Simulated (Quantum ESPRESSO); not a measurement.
SiTe:

```
Si Te
1.0
     3.76795    0.00000    0.00000
     0.00000    3.76795    0.00000
     0.00000    0.00000    3.76795
Si Te
1 1
Cartesian
  0.0000 0.0000 0.0000
  1.8840 1.8840 1.8840
```

The cell was built by a generator and needn't be a form met in nature.

- Program: Quantum ESPRESSO 7.5
- Task: phonons
- Functional: RPBE
- Potentials or basis: PseudoDojo 0.4.1 SR PBE standard
- Cutoff: 1088 eV
- Density cutoff: 4354 eV
- k mesh: 6 × 6 × 6, shifted
- Occupations: fermi-dirac, width 0.05 eV
- Spin: no spin polarisation
- Mixing beta: 0.5
- Most SCF iterations: 120
- SCF threshold: 4e-10 Ry

The cell and the atoms were relaxed first, to 22.22 Å³/atom (a = 3.542 Å, b = 3.542 Å, c = 3.542 Å, α = 90.00°, β = 90.00°, γ = 90.00°), and the response was taken there.

Question: What is the highest optical frequency at the zone centre?

Answer: 21 cm⁻¹, a mode of symmetry T1u (IR).

Optical modes at Γ, degenerate ones joined:
| cm⁻¹ | components | symmetry | active in |
| --- | --- | --- | --- |
| 21 | 3 | T1u | IR |

Caveat: the mesh is thin for the phonons of a metal; the potentials were made for another functional, which shifts forces and pressure; the volume moved by over 15 % at a fixed basis, so the end points are rough.

Timing: the RPBE phonon run behind this took 7.1 min of wall time on one thread of Intel Xeon at 2.5 GHz (Skylake/Cascade Lake). The host was shared with other jobs, which can slow a run.
